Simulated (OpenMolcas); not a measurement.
# CH3BN2 (SMILES B1N=CN1) at TPSSh/pcseg-1 (RICD fitting), part 2 of 2

OpenMolcas 26.06.

### Step 3. Energy and one-electron properties at TPSSh/pcseg-1 (RICD fitting, C-PCM benzene)

File test.inp:

```
* CH3BN2 Kohn-Sham DFT

&GATEWAY
  BasLib=$CurrDir
  Coord
  7
  angstrom
  B       -0.460390       0.685860      -0.526860
  N       -1.144840       0.337180       0.708650
  C       -0.086300      -0.419810       0.740320
  N        0.864650       0.228820      -0.016640
  H       -0.825470       0.816370      -1.617780
  H        0.019030      -1.399690       1.185300
  H        1.633310      -0.248730      -0.473000
  Basis=pcseg-1
  Group=NoSym
  RICD
  aCD
  RF-Input
  PCM-Model
  Solvent=benzene
  Conductor
  End of RF-Input

&SEWARD

&SCF
  KSDFT=HYB_MGGA_XC_TPSSH
  PrOrbitals=1 2

&LOCALISATION
  Boys
```

The basis set pcseg-1 is read from a file made from the Basis Set Exchange's data (not shown).

Started as:

```sh
$ export MOLCAS_MEM=1860
$ pymolcas test.inp > test.log
```

What it wrote:

```text
--- Start Module: gateway ---

                                              &GATEWAY

                       available to each process: 1.9 GB of memory, 1 thread

 Basis Set     1 Label: B.PCSEG-1
 Basis set is read from library:.
 basistype.tbl is not found

 Basis Set     2 Label: N.PCSEG-1
 Basis set is read from library:.
 basistype.tbl is not found

 Basis Set     3 Label: C.PCSEG-1
 Basis set is read from library:.
 basistype.tbl is not found

 Basis Set     4 Label: N.PCSEG-1
 Basis set is read from library:.
 basistype.tbl is not found

 Basis Set     5 Label: H.PCSEG-1
 Basis set is read from library:.
 basistype.tbl is not found

++    Symmetry information:
      ---------------------

                    Character Table for C1

                             E
                    a        1  x, y, xy, Rz, z, xz, Ry, yz, Rx, I
--

++    Basis set information:
      ----------------------

      Basis set label: B.PCSEG-1.........

      Electronic valence basis set:
      ------------------
      Associated Effective Charge   5.000000 au
      Associated Actual Charge      5.000000 au
      Nuclear Model: Point charge

      Shell  nPrim  nBasis  Cartesian Spherical Contaminant
         s       8       3        X
         p       4       2        X
         d       1       1                 X

      Basis set label: N.PCSEG-1.........

      Electronic valence basis set:
      ------------------
      Associated Effective Charge   7.000000 au
      Associated Actual Charge      7.000000 au
      Nuclear Model: Point charge

      Shell  nPrim  nBasis  Cartesian Spherical Contaminant
         s       8       3        X
         p       4       2        X
         d       1       1                 X

      Basis set label: C.PCSEG-1.........

      Electronic valence basis set:
      ------------------
      Associated Effective Charge   6.000000 au
      Associated Actual Charge      6.000000 au
      Nuclear Model: Point charge

      Shell  nPrim  nBasis  Cartesian Spherical Contaminant
         s       8       3        X
         p       4       2        X
         d       1       1                 X

      Basis set label: N.PCSEG-1.........

      Electronic valence basis set:
      ------------------
      Associated Effective Charge   7.000000 au
      Associated Actual Charge      7.000000 au
      Nuclear Model: Point charge

      Shell  nPrim  nBasis  Cartesian Spherical Contaminant
         s       8       3        X
         p       4       2        X
         d       1       1                 X

      Basis set label: H.PCSEG-1.........

      Electronic valence basis set:
      ------------------
      Associated Effective Charge   1.000000 au
      Associated Actual Charge      1.000000 au
      Nuclear Model: Point charge

      Shell  nPrim  nBasis  Cartesian Spherical Contaminant
         s       4       2        X
         p       1       1        X
--

++    Molecular structure info:
      -------------------------

                    ************************************************
                    **** Cartesian Coordinates / bohr, angstrom ****
                    ************************************************

     Center  Label                x              y              z                     x              y              z
        1      B1              -0.870011       1.296088      -0.995621             -0.460390       0.685860      -0.526860
        2      N2              -2.163434       0.637178       1.339154             -1.144840       0.337180       0.708650
        3      C3              -0.163083      -0.793326       1.399002             -0.086300      -0.419810       0.740320
        4      N4               1.633952       0.432407      -0.031445              0.864650       0.228820      -0.016640
        5      H5              -1.559912       1.542716      -3.057161             -0.825470       0.816370      -1.617780
        6      H6               0.035961      -2.645031       2.239892              0.019030      -1.399690       1.185300
        7      H7               3.086509      -0.470032      -0.893840              1.633310      -0.248730      -0.473000

                    ***************************************
                    *    InterNuclear Distances / bohr    *
                    ***************************************

               1 B1            2 N2            3 C3            4 N4            5 H5            6 H6
    1 B1       0.000000
    2 N2       2.749233        0.000000
    3 C3       3.255705        2.459944        0.000000
    4 N4       2.818760        4.042352        2.603447        0.000000
    5 H5       2.187861        4.528999        5.221648        4.537456        0.000000
    6 H6       5.178972        4.052353        2.043410        4.145259        6.938502        0.000000
    7 H7       4.334003        5.811547        3.990175        1.915214        5.506390        4.884336

               7 H7
    7 H7       0.000000

                    *******************************************
                    *    InterNuclear Distances / angstrom    *
                    *******************************************

[... 95 lines left out ...]
      Nuclear repulsion energy =  101.57765535
[... 71 lines left out ...]
++ Convergence information
                                   [...]      iterations: Energy and convergence statistics
[... 18 lines left out ...]
       Convergence after  14 Iterations
[... 3 lines left out ...]
 *                                             SCF/KS-DFT Program, Final results                                             *
 *                                                       Final Results                                                       *
[... 89 lines left out ...]
      Dipole Moment (debye):
[... 11 lines left out ...]
--- Stop Module: scf /rc=_RC_ALL_IS_WELL_ ---
--- Module scf spent 6 seconds ---

--- Start Module: localisation ---

                                           &LOCALISATION

                       available to each process: 1.9 GB of memory, 1 thread

 Header from vector file:

* RKS-DFT orbitals / HYB_MGGA_XC_TPSSH

 Boys localisation
 Convergence threshold:   1.0000E-06 (functional)
 Convergence threshold:   1.0000E-02 (gradient)
 Screening threshold  :   1.0000E-10 (orbital rotations)
 Frozen orbitals      :      0
 Orbitals to localise :     14

 CPU  time for localisation procedure:      0.00 seconds

++    Molecular orbitals:
      -------------------

      Title: Final localised MO's

      Molecular orbitals for symmetry species 1: a

      Basis set list:
        1 B1     1s                 16 N2     1s                 31 C3     1s                 46 N4     2px                61 H5     2pz
        2 B1     1s                 17 N2     1s                 32 C3     2px                47 N4     2px                62 H6     1s
        3 B1     1s                 18 N2     2px                33 C3     2px                48 N4     2py                63 H6     1s
        4 B1     2px                19 N2     2px                34 C3     2py                49 N4     2py                64 H6     2px
        5 B1     2px                20 N2     2py                35 C3     2py                50 N4     2pz                65 H6     2py
        6 B1     2py                21 N2     2py                36 C3     2pz                51 N4     2pz                66 H6     2pz
        7 B1     2py                22 N2     2pz                37 C3     2pz                52 N4     3d2-               67 H7     1s
        8 B1     2pz                23 N2     2pz                38 C3     3d2-               53 N4     3d1-               68 H7     1s
        9 B1     2pz                24 N2     3d2-               39 C3     3d1-               54 N4     3d0                69 H7     2px
       10 B1     3d2-               25 N2     3d1-               40 C3     3d0                55 N4     3d1+               70 H7     2py
       11 B1     3d1-               26 N2     3d0                41 C3     3d1+               56 N4     3d2+               71 H7     2pz
       12 B1     3d0                27 N2     3d1+               42 C3     3d2+               57 H5     1s
       13 B1     3d1+               28 N2     3d2+               43 N4     1s                 58 H5     1s
       14 B1     3d2+               29 C3     1s                 44 N4     1s                 59 H5     2px
       15 N2     1s                 30 C3     1s                 45 N4     1s                 60 H5     2py

  Index Energy  Occupation Coefficients ...

    1    0.0000    2.0000         43 N4     1s     ( 1.007),

    2    0.0000    2.0000         15 N2     1s     (-1.008),
[... 29 lines of this table left out ...]
                                  23 N2     2pz    ( 0.164),    30 C3     1s     ( 0.227),    32 C3     2px    (-0.165),    34 C3     2py    ( 0.264),
                                  36 C3     2pz    ( 0.199),

   15   -0.0344    0.0000          6 B1     2py    (-0.369),     7 B1     2py    (-0.446),    36 C3     2pz    ( 0.421),    37 C3     2pz    ( 0.558),

   16    0.0066    0.0000          6 B1     2py    (-0.408),     7 B1     2py    (-0.629),     9 B1     2pz    ( 0.321),    21 N2     2py    ( 0.323),
[... 31 lines of this table left out ...]
   29    0.5172    0.0000          3 B1     1s     (-2.718),    31 C3     1s     ( 1.919),    35 C3     2py    ( 1.893),    37 C3     2pz    (-1.835),
                                  63 H6     1s     ( 1.746),

   30    0.5542    0.0000          3 B1     1s     (-0.572),     9 B1     2pz    ( 0.505),    31 C3     1s     (-0.567),    32 C3     2px    ( 0.653),
                                  33 C3     2px    (-0.876),    35 C3     2py    (-0.607),    45 N4     1s     ( 0.873),    67 H7     1s     (-0.519),
                                  68 H7     1s     ( 0.776),

   31    0.6233    0.0000          2 B1     1s     (-0.975),     3 B1     1s     ( 0.845),    19 N2     2px    ( 0.792),    31 C3     1s     (-0.987),
                                  35 C3     2py    ( 1.330),    58 H5     1s     (-0.717),    63 H6     1s     ( 1.127),

[... 4 lines of this table left out ...]
   34    0.6903    0.0000          9 B1     2pz    (-1.763),    35 C3     2py    ( 2.598),    37 C3     2pz    (-1.466),    58 H5     1s     (-2.465),
                                  63 H6     1s     ( 1.592),

   35    0.7552    0.0000          3 B1     1s     (-1.224),    31 C3     1s     ( 2.141),    47 N4     2px    ( 1.187),

   36    0.8014    0.0000         31 C3     1s     ( 4.931),

   37    0.8078    0.0000          3 B1     1s     (-0.817),    19 N2     2px    (-0.703),    21 N2     2py    (-0.875),    47 N4     2px    (-1.379),
                                  58 H5     1s     ( 0.897),

   38    0.8566    0.0000          3 B1     1s     (-1.179),    31 C3     1s     ( 1.903),    33 C3     2px    ( 1.414),    49 N4     2py    ( 1.201),
                                  51 N4     2pz    (-1.584),

   39    0.9212    0.0000         31 C3     1s     ( 4.304),

   40    1.0283    0.0000          9 B1     2pz    ( 1.102),    35 C3     2py    ( 2.121),    47 N4     2px    ( 1.510),    49 N4     2py    (-1.395),
[... 12 lines of this table left out ...]
                                  45 N4     1s     (-0.807),    57 H5     1s     ( 0.461),    58 H5     1s     (-0.688),    62 H6     1s     ( 0.511),
                                  67 H7     1s     ( 0.471),

   47    1.5594    0.0000         17 N2     1s     (-1.619),    31 C3     1s     ( 2.389),    35 C3     2py    ( 1.545),

   48    1.6644    0.0000          9 B1     2pz    (-0.223),    10 B1     3d2-   (-0.413),    12 B1     3d0    (-0.308),    13 B1     3d1+   ( 0.254),
                                  14 B1     3d2+   ( 0.223),    22 N2     2pz    (-0.242),    47 N4     2px    (-0.433),    49 N4     2py    ( 0.251),
                                  59 H5     2px    (-0.416),    67 H7     1s     ( 0.237),

   49    1.7332    0.0000         17 N2     1s     (-1.002),    31 C3     1s     ( 1.562),    35 C3     2py    ( 1.204),    37 C3     2pz    (-0.943),
                                  45 N4     1s     (-0.892),

   50    1.8415    0.0000         33 C3     2px    (-0.632),    37 C3     2pz    ( 0.408),    38 C3     3d2-   (-0.341),    41 C3     3d1+   ( 0.395),
                                  45 N4     1s     ( 0.434),    47 N4     2px    ( 0.393),    64 H6     2px    ( 0.539),

[... 26 lines of this table left out ...]
                                  51 N4     2pz    (-0.419),    55 N4     3d1+   ( 0.362),    56 N4     3d2+   ( 0.367),    59 H5     2px    ( 0.386),
                                  70 H7     2py    (-0.518),

   61    2.4961    0.0000          2 B1     1s     (-0.472),    11 B1     3d1-   ( 0.574),    17 N2     1s     ( 0.599),    39 C3     3d1-   (-0.323),
                                  40 C3     3d0    ( 0.489),    60 H5     2py    ( 0.436),    66 H6     2pz    (-0.466),

[... 28 lines of this table left out ...]
   71    3.6269    0.0000         31 C3     1s     (-1.056),    45 N4     1s     ( 1.520),    67 H7     1s     (-1.229),

--

--- Stop Module: localisation /rc=_RC_ALL_IS_WELL_ ---

.##################.
.# Happy landing! #.
.##################.

    Timing: Wall=6.90 User=6.29 System=0.57
```

Run time: 7.2 s. Hardware: 1 thread of Intel Xeon 6975P-C (Granite Rapids), shared host; peak memory 0.24 GiB.

Atomic charges (e):

```csv
atom,Mulliken
B1,+0.278
N2,-0.468
C3,+0.284
N4,-0.438
H5,+0.013
H6,+0.141
H7,+0.190
```

### Step 4. What came out

The summary covers parts 1 to 2.

At TPSSh/pcseg-1 (RICD fitting):

```
                                        quantity          value
                         gas phase: total energy  -174.21108 Eh
                        gas phase: dipole moment         3.39 D
                          gas phase: HOMO energy       -6.42 eV
                          gas phase: LUMO energy       -1.16 eV
                        gas phase: HOMO–LUMO gap        5.26 eV
                    C-PCM, benzene: total energy  -174.22378 Eh
                   C-PCM, benzene: dipole moment         4.08 D
                     C-PCM, benzene: HOMO energy       -6.32 eV
                     C-PCM, benzene: LUMO energy       -0.94 eV
                   C-PCM, benzene: HOMO–LUMO gap        5.38 eV
energy change from gas to solvent at fixed shape      -0.346 eV
```

The solvent model (C-PCM, benzene) lowers the energy by 0.35 eV (−33.3 kJ/mol) at the same shape. It holds the electrostatic part alone, without cavity or dispersion terms. Mulliken charges (gas phase) run from -0.43 on N4 to +0.31 on B1; they depend strongly on the basis. Mulliken charges (C-PCM, benzene) run from -0.47 on N2 to +0.28 on C3; they depend strongly on the basis.
